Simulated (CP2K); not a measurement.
# A workflow on C2H2OTe (SMILES [TeH]C1=CO1), part 2 of 2

CP2K 2026.2.

### 3 A geometry optimisation at GFN1-xTB (run 2)

File gas.inp:

```
&GLOBAL
  PROJECT gas
  RUN_TYPE GEO_OPT
  PRINT_LEVEL LOW
&END GLOBAL
&FORCE_EVAL
  METHOD QUICKSTEP
  &DFT
    &QS
      METHOD XTB
      EPS_DEFAULT 1.0E-10
      &XTB
        GFN_TYPE TBLITE
        &TBLITE
          METHOD GFN1
        &END TBLITE
        CHECK_ATOMIC_CHARGES F
      &END XTB
    &END QS
    &POISSON
      PERIODIC NONE
      POISSON_SOLVER ANALYTIC
    &END POISSON
    &SCF
      SCF_GUESS ATOMIC
      EPS_SCF 1.0E-07
      MAX_SCF 150
      ADDED_MOS 4
      &DIAGONALIZATION
        ALGORITHM STANDARD
      &END DIAGONALIZATION
      &MIXING
        METHOD DIRECT_P_MIXING
        ALPHA 0.4
      &END MIXING
      &SMEAR ON
        METHOD FERMI_DIRAC
        ELECTRONIC_TEMPERATURE [K] 300
      &END SMEAR
    &END SCF
    &PRINT
      &MOMENTS
        PERIODIC F
        REFERENCE COM
        MAX_MOMENT 1
      &END MOMENTS
      &MULLIKEN OFF
      &END MULLIKEN
      &HIRSHFELD OFF
      &END HIRSHFELD
    &END PRINT
  &END DFT
  &SUBSYS
    &CELL
      ABC 15 14 15.6
      PERIODIC NONE
    &END CELL
    &COORD
      Te    -1.385100    -0.280200    -1.547000
      C     -0.330800    -0.033700     0.229700
      C      0.701300    -0.379500     0.983100
      O     -0.084800     0.563400     1.458400
      H     -0.206979    -1.435523    -2.134485
      H      1.630600    -0.952600     1.137100
    &END COORD
    &TOPOLOGY
      &CENTER_COORDINATES
      &END CENTER_COORDINATES
    &END TOPOLOGY
  &END SUBSYS
&END FORCE_EVAL
&MOTION
  &GEO_OPT
    OPTIMIZER BFGS
    MAX_ITER 100
    MAX_FORCE 4.5E-04
    RMS_FORCE 3.0E-04
  &END GEO_OPT
  &PRINT
    &TRAJECTORY
      &EACH
        GEO_OPT 1
      &END EACH
    &END TRAJECTORY
    &FORCES ON
      &EACH
        GEO_OPT 1
      &END EACH
    &END FORCES
    &RESTART OFF
    &END RESTART
    &RESTART_HISTORY OFF
    &END RESTART_HISTORY
  &END PRINT
&END MOTION
```

Run with:

```console
$ OMP_NUM_THREADS=1 cp2k.psmp -i gas.inp > gas.out 2>&1
```

The program printed, shortened:

```text
CP2K| version string:                                       CP2K version 2026.2
[...]
 GLOBAL| Method name                                                        CP2K
[...]
 GLOBAL| Run type                                                        GEO_OPT
[...]
                             - Atoms:                                          6
[...]
                             - Spherical basis functions:                     25
[...]
 Number of electrons:                                                         22
[...]
  *** SCF run converged in    17 steps ***
[...]
 ENERGY| Total FORCE_EVAL ( QS ) energy [hartree]            -13.594113491055291
[...]
 OPT| Step number                                                              0
[...]
 OPT| Total energy [hartree]                                      -13.5941134911
[...]
 OPT| Step number                                                             10
[...]
 OPT| Total energy [hartree]                                      -13.6287644394
[...]
 OPT| Step number                                                             11
[...]
 OPT| Total energy [hartree]                                      -13.6287655224
[...]
 ***                    GEOMETRY OPTIMIZATION COMPLETED                      ***
[...]
  *** SCF run converged in     1 steps ***
[...]
  Fermi energy:                                                -0.28315923897189
[...]
 TB_DIPOLE| Moment [Debye]          0.54411024      -2.45211487      -3.39954900
 TB_DIPOLE| Derivative [a.u.]       0.00000000       0.00000000       0.00000000
 ENERGY| Total FORCE_EVAL ( QS ) energy [hartree]            -13.628765522386704
[...]
```

Wall time 1.1 s (1 thread of Intel Xeon Platinum 8488C (Sapphire Rapids), shared host); peak memory 0.19 GiB.

Step by step:

```tsv
step	energy from the first frame kept (eV)	largest force (eV/Å)
1	0.0000	2.4714
2	-0.1080	1.0664
3	-0.1483	0.5726
4	-0.1704	0.7651
5	-0.2020	0.9496
6	-0.2280	0.6282
7	-0.2317	0.2002
8	-0.2320	0.0533
9	-0.2322	0.0386
10	-0.2323	0.0198
11	-0.2323	0.0173
12	-0.2323	0.0173
```

After the run. Bond lengths: Te1–C2 2.049 Å, C2–C3 1.283 Å, C2–O4 1.431 Å, C3–O4 1.500 Å, Te1–H5 1.651 Å, C3–H6 1.061 Å. Angles: Te1–C2–C3 162.4°, Te1–C2–O4 130.7°, C3–C2–O4 66.8°, C2–C3–O4 61.3°, C2–O4–C3 51.9°, C2–Te1–H5 91.3°, C2–C3–H6 167.7°, O4–C3–H6 131.0°.

### 4 A band of images between two shapes at GFN1-xTB (band type CI-NEB, end cart set, images 7, spring 0.01 Eh/bohr^2) (run 3)

File start.xyz:

```xyz
6

Te     6.065874     6.255459     7.579906
C      8.057148     6.509528     8.268141
C      7.903012     6.973826     9.457292
O      7.671632     7.408700    10.512133
H      5.987982     7.789760     6.961743
H      8.926709     6.230720     7.715171
```

File end.xyz:

```xyz
6

Te     6.031876     7.123813     6.753739
C      7.282881     7.131130     8.375922
C      8.256496     6.872766     9.170705
O      7.240750     7.896170     9.584575
H      6.972526     6.003830     5.987867
H      9.112018     6.498814     9.674454
```

File mol.inp:

```
&GLOBAL
  PROJECT mol
  RUN_TYPE BAND
  PRINT_LEVEL LOW
&END GLOBAL

&FORCE_EVAL
  METHOD Quickstep
  &DFT
    &QS
      METHOD XTB
      EPS_DEFAULT 1.0E-10
      &XTB
        GFN_TYPE TBLITE
        &TBLITE
          METHOD GFN1
        &END TBLITE
        CHECK_ATOMIC_CHARGES F
      &END XTB
    &END QS
    &POISSON
      PERIODIC NONE
      POISSON_SOLVER ANALYTIC
    &END POISSON
    &SCF
      SCF_GUESS ATOMIC
      EPS_SCF 1.0E-07
      MAX_SCF 150
      ADDED_MOS 4
      &DIAGONALIZATION
        ALGORITHM STANDARD
      &END DIAGONALIZATION
      &MIXING
        METHOD DIRECT_P_MIXING
        ALPHA 0.4
      &END MIXING
      &SMEAR ON
        METHOD FERMI_DIRAC
        ELECTRONIC_TEMPERATURE [K] 300
      &END SMEAR
    &END SCF
    &PRINT
      &MULLIKEN OFF
      &END MULLIKEN
      &HIRSHFELD OFF
      &END HIRSHFELD
    &END PRINT
  &END DFT
  &SUBSYS
    &CELL
      ABC 15.1 13.9 16.5
      PERIODIC NONE
    &END CELL
    &TOPOLOGY
      COORD_FILE_NAME start.xyz
      COORD_FILE_FORMAT XYZ
    &END TOPOLOGY
  &END SUBSYS
&END FORCE_EVAL

&MOTION
  &BAND
    BAND_TYPE CI-NEB
    NUMBER_OF_REPLICA 7
    K_SPRING 0.01
    ROTATE_FRAMES T
    ALIGN_FRAMES T
    &CONVERGENCE_CONTROL
      MAX_FORCE 0.001
      RMS_FORCE 0.0007
      MAX_DR 0.005
      RMS_DR 0.003
    &END CONVERGENCE_CONTROL
    &CI_NEB
      NSTEPS_IT 5
    &END CI_NEB
    &OPTIMIZE_BAND
      OPT_TYPE DIIS
      &DIIS
        MAX_STEPS 60
        N_DIIS 3
        NO_LS T
        STEPSIZE 1.0
        MAX_STEPSIZE 2.0
      &END DIIS
    &END OPTIMIZE_BAND
    &REPLICA
      COORD_FILE_NAME start.xyz
    &END REPLICA
    &REPLICA
      COORD_FILE_NAME end.xyz
    &END REPLICA
    &PROGRAM_RUN_INFO
      INITIAL_CONFIGURATION_INFO T
    &END PROGRAM_RUN_INFO
    &CONVERGENCE_INFO ON
    &END CONVERGENCE_INFO
  &END BAND
  &PRINT
    &RESTART OFF
    &END RESTART
    &RESTART_HISTORY OFF
    &END RESTART_HISTORY
  &END PRINT
&END MOTION
```

Run with:

```console
$ OMP_NUM_THREADS=1 cp2k.psmp -i mol.inp -o mol.out
```

The program printed:

```text
CP2K| version string:                                       CP2K version 2026.2
 CP2K| Input file name                                                   mol.inp

 GLOBAL| Basis set file name                                           BASIS_SET
 GLOBAL| Potential file name                                           POTENTIAL
 GLOBAL| Coordinate file name                                          start.xyz
 GLOBAL| Method name                                                        CP2K
 GLOBAL| Project name                                                        mol
 GLOBAL| Run type                                                           BAND
 GLOBAL| FFT library                                                       FFTW3
 GLOBAL| Diagonalization library                                       ScaLAPACK
 GLOBAL| Global print level                                                  LOW
 GLOBAL| Total number of message passing processes                             1
 GLOBAL| Number of threads for this process                                    1
 GLOBAL| CPU model name                          Intel(R) Xeon(R) Platinum 8488C

 GENERATE|  Preliminary Number of Bonds generated:                             0
 GENERATE|  Achieved consistency in connectivity generation.

                  #####   #####        #     #   #     #       #
                 #     # #     #      #    ##### #     #   # #####  ####
                 #     # #           #       #   ###   #       #   #    #
                 #     #  #####     #        #   #  #  #   #   #   ######
                 #   # #       #   #         #   #   # #   #   #   #
                 #    #  #     #  #          #   #  #  # # #   #    #   #
                  #### #  #####  #           #   ###   ##  #   #     ###

                                   GFN1-xTB
                                 Version 0.0

 TOTAL NUMBERS AND MAXIMUM NUMBERS

  Total number of            - Atomic kinds:                                   4
                             - Atoms:                                          6
                             - Shell sets:                                    13
                             - Shells:                                        13
                             - Primitive Cartesian functions:                 74
                             - Cartesian basis functions:                     26
                             - Spherical basis functions:                     25

  Maximum angular momentum of the orbital basis functions:                     2

 SCF PARAMETERS         Density guess:                                    ATOMIC
                        --------------------------------------------------------
                        max_scf:                                             150
                        max_scf_history:                                       0
                        max_diis:                                              4
                        --------------------------------------------------------
                        eps_scf:                                        1.00E-07
                        eps_scf_history:                                0.00E+00
                        eps_diis:                                       1.00E-01
                        eps_eigval:                                     1.00E-05
                        --------------------------------------------------------
                        level_shift [a.u.]:                             0.000000
                        added MOs                                        14    0
                        --------------------------------------------------------
                        Mixing method:                           DIRECT_P_MIXING
                        --------------------------------------------------------
                        Smear method:                                FERMI_DIRAC
                        Electronic temperature [K]:                        300.0
                        Electronic temperature [a.u.]:                  9.50E-04
                        Accuracy threshold:                             1.00E-10
                        --------------------------------------------------------
                        No outer SCF
 NEB| Replica_env Setup. START
  (   0 :    0,   0)
 NEB| Replica_env Setup. END

 *******************************************************************************
 *******************************************************************************
 **                                                                           **
 **  ########     ###    ##    ## ########    Nudged Elastic Band Method      **
 **  ##     ##   ## ##   ###   ## ##     ##   String Method                   **
 **  ##     ##  ##   ##  ####  ## ##     ##                                   **
 **  ########  ##     ## ## ## ## ##     ##   Number of Images :            7 **
 **  ##     ## ######### ##  #### ##     ##   Number of Replicas:           1 **
 **  ##     ## ##     ## ##   ### ##     ##   Number of Procs/Rep:          1 **
 **  ########  ##     ## ##    ## ########                                    **
 **                                           T. Laino  2009 - 2015           **
 *******************************************************************************
 *******************************************************************************

 NEB| Building initial set of coordinates. START
 NEB| The number of replica in the input is different from the number
 NEB| of replica requested for NEB. More Replica will be interpolated.
 NEB| Therefore the possibly provided velocities will not be read.

[... 112 lines left out ...]
 BAND TOTAL ENERGY [au]        =                              -94.38470211358509
[... 29 lines left out ...]
 BAND TOTAL ENERGY [au]        =                              -94.91457125997219
[... 35 lines left out ...]
 BAND TOTAL ENERGY [au]        =                              -95.26766831464047
[... 35 lines left out ...]
 BAND TOTAL ENERGY [au]        =                              -95.44434666550511
[... 35 lines left out ...]
 BAND TOTAL ENERGY [au]        =                              -95.51088456045460
[... 35 lines left out ...]
 BAND TOTAL ENERGY [au]        =                              -95.56591465254498
[... 35 lines left out ...]
 BAND TOTAL ENERGY [au]        =                              -95.59479961441961
[... 35 lines left out ...]
 BAND TOTAL ENERGY [au]        =                              -95.60787693749958
[... 35 lines left out ...]
 BAND TOTAL ENERGY [au]        =                              -95.64316770417118
[... 35 lines left out ...]
 BAND TOTAL ENERGY [au]        =                              -95.64914142890146
[... 35 lines left out ...]
 BAND TOTAL ENERGY [au]        =                              -95.67199212770623
[... 35 lines left out ...]
 BAND TOTAL ENERGY [au]        =                              -95.67543864414077
[... 35 lines left out ...]
 BAND TOTAL ENERGY [au]        =                              -95.67814496533489
[... 35 lines left out ...]
 BAND TOTAL ENERGY [au]        =                              -95.67943251490424
[... 35 lines left out ...]
 BAND TOTAL ENERGY [au]        =                              -95.68231630088285
[... 35 lines left out ...]
 BAND TOTAL ENERGY [au]        =                              -95.68934116707975
[... 35 lines left out ...]
 BAND TOTAL ENERGY [au]        =                              -95.68998456174427
[... 35 lines left out ...]
 BAND TOTAL ENERGY [au]        =                              -95.69047988094569
[... 35 lines left out ...]
 BAND TOTAL ENERGY [au]        =                              -95.69219714032855
[... 35 lines left out ...]
 BAND TOTAL ENERGY [au]        =                              -95.69249648884087
[... 35 lines left out ...]
 BAND TOTAL ENERGY [au]        =                              -95.69302003511947
[... 35 lines left out ...]
 BAND TOTAL ENERGY [au]        =                              -95.69585346944895
[... 35 lines left out ...]
 BAND TOTAL ENERGY [au]        =                              -95.69619472316954
[... 35 lines left out ...]
 BAND TOTAL ENERGY [au]        =                              -95.69645553507725
[... 35 lines left out ...]
 BAND TOTAL ENERGY [au]        =                              -95.69751230968569
[... 35 lines left out ...]
 BAND TOTAL ENERGY [au]        =                              -95.69791196925588
[... 35 lines left out ...]
 BAND TOTAL ENERGY [au]        =                              -95.69822397187941
[... 35 lines left out ...]
 BAND TOTAL ENERGY [au]        =                              -95.69899828192901
[... 35 lines left out ...]
 BAND TOTAL ENERGY [au]        =                              -95.69921114300635
[... 8 lines left out ...]
 *******************************************************************************
 BAND TYPE                     =                                          CI-NEB
 BAND TYPE OPTIMIZATION        =                                            DIIS
 STEP NUMBER                   =                                              57
 NUMBER OF NEB REPLICA         =                                               7
 DISTANCES REP =        1.715826        1.818870        1.732425        1.565869
                        1.372961        2.316158
 ENERGIES [au] =      -13.731667      -13.730974      -13.701292      -13.647891
                      -13.636023      -13.626436      -13.628766
 BAND TOTAL ENERGY [au]        =                              -95.70170838723057
 *******************************************************************************
 *******************************************************************************
 RMS DISPLACEMENT              =      0.0112638699     [    0.0030000000 ] ( NO)
 MAX DISPLACEMENT              =      0.0405524397     [    0.0050000000 ] ( NO)
 RMS FORCE                     =      0.0006246833     [    0.0007000000 ] (YES)
 MAX FORCE                     =      0.0022164106     [    0.0010000000 ] ( NO)
 *******************************************************************************

 *******************************************************************************
 BAND TYPE                     =                                          CI-NEB
 BAND TYPE OPTIMIZATION        =                                              SD
 STEP NUMBER                   =                                              58
 NUMBER OF NEB REPLICA         =                                               7
 DISTANCES REP =        1.716283        1.818642        1.732548        1.567021
                        1.375765        2.317847
 ENERGIES [au] =      -13.731667      -13.730974      -13.701348      -13.647909
                      -13.636064      -13.626440      -13.628766
 BAND TOTAL ENERGY [au]        =                              -95.70183531056252
 *******************************************************************************
 *******************************************************************************
 RMS DISPLACEMENT              =      0.0006246833     [    0.0030000000 ] (YES)
 MAX DISPLACEMENT              =      0.0022164106     [    0.0050000000 ] (YES)
 RMS FORCE                     =      0.0006819467     [    0.0007000000 ] (YES)
 MAX FORCE                     =      0.0024517419     [    0.0010000000 ] ( NO)
 *******************************************************************************

 *******************************************************************************
 BAND TYPE                     =                                          CI-NEB
 BAND TYPE OPTIMIZATION        =                                              SD
 STEP NUMBER                   =                                              59
 NUMBER OF NEB REPLICA         =                                               7
 DISTANCES REP =        1.716723        1.818484        1.732670        1.568175
                        1.378711        2.319566
 ENERGIES [au] =      -13.731667      -13.730973      -13.701401      -13.647927
                      -13.636104      -13.626444      -13.628766
 BAND TOTAL ENERGY [au]        =                              -95.70195794992409
 *******************************************************************************
 *******************************************************************************
 RMS DISPLACEMENT              =      0.0006819467     [    0.0030000000 ] (YES)
 MAX DISPLACEMENT              =      0.0024517419     [    0.0050000000 ] (YES)
 RMS FORCE                     =      0.0008223116     [    0.0007000000 ] ( NO)
 MAX FORCE                     =      0.0053251265     [    0.0010000000 ] ( NO)
 *******************************************************************************

 *******************************************************************************
 BAND TYPE                     =                                          CI-NEB
 BAND TYPE OPTIMIZATION        =                                            DIIS
 STEP NUMBER                   =                                              60
 NUMBER OF NEB REPLICA         =                                               7
 DISTANCES REP =        1.716839        1.818400        1.732699        1.568445
                        1.379363        2.319965
 ENERGIES [au] =      -13.731667      -13.730973      -13.701423      -13.647932
                      -13.636113      -13.626446      -13.628766
 BAND TOTAL ENERGY [au]        =                              -95.70199712364676
 *******************************************************************************
 *******************************************************************************
 RMS DISPLACEMENT              =      0.0002726397     [    0.0030000000 ] (YES)
 MAX DISPLACEMENT              =      0.0020027934     [    0.0050000000 ] (YES)
 RMS FORCE                     =      0.0005549720     [    0.0007000000 ] (YES)
 MAX FORCE                     =      0.0020988606     [    0.0010000000 ] ( NO)
 *******************************************************************************

 dump_neb_final: Band task not yet converged, writing XYZ trajectory anyway:
  mol-FINAL-1.xyz

 dump_neb_final: Done!

 MEMORY| Estimated peak process memory [MiB]                                 201

 -------------------------------------------------------------------------------
 -                                                                             -
 -                                T I M I N G                                  -
 -                                                                             -
 -------------------------------------------------------------------------------
 SUBROUTINE                       CALLS  ASD         SELF TIME        TOTAL TIME
                                MAXIMUM       AVERAGE  MAXIMUM  AVERAGE  MAXIMUM
 CP2K                                 1  1.0    0.003    0.003    8.462    8.462
 neb                                  1  2.0    8.426    8.426    8.452    8.452
 -------------------------------------------------------------------------------

 -------------------------------------------------------------------------------
```

Run time: 9.6 s. Hardware: 1 thread of Intel Xeon Platinum 8488C (Sapphire Rapids), shared host; peak memory 0.2 GiB.

The run stopped without converging.

### 5 Summary of results

This closing draws on all 2 parts.

| quantity | value |
| --- | --- |
| run 1, GFN1-xTB: total energy at the end | -13.73167 Eh |
| run 1, GFN1-xTB: dipole moment (from atomic charges alone) | 3.02 D |
| run 2, GFN1-xTB: total energy at the end | -13.62877 Eh |
| run 2, GFN1-xTB: dipole moment (from atomic charges alone) | 4.23 D |
| run 3, GFN1-xTB | no result (not converged) |

In words: The dipole (run 1, GFN1-xTB) comes from point charges on the atoms alone, without atomic dipoles, so it is partial. The optimisation (run 1, GFN1-xTB) took 84 steps and changed the energy by -3.777 eV. Bonds broke or formed on the way. The dipole (run 2, GFN1-xTB) comes from point charges on the atoms alone, without atomic dipoles, so it is partial. The optimisation (run 2, GFN1-xTB) took 11 steps and changed the energy by -0.943 eV. 1 of the 3 runs did not end normally.
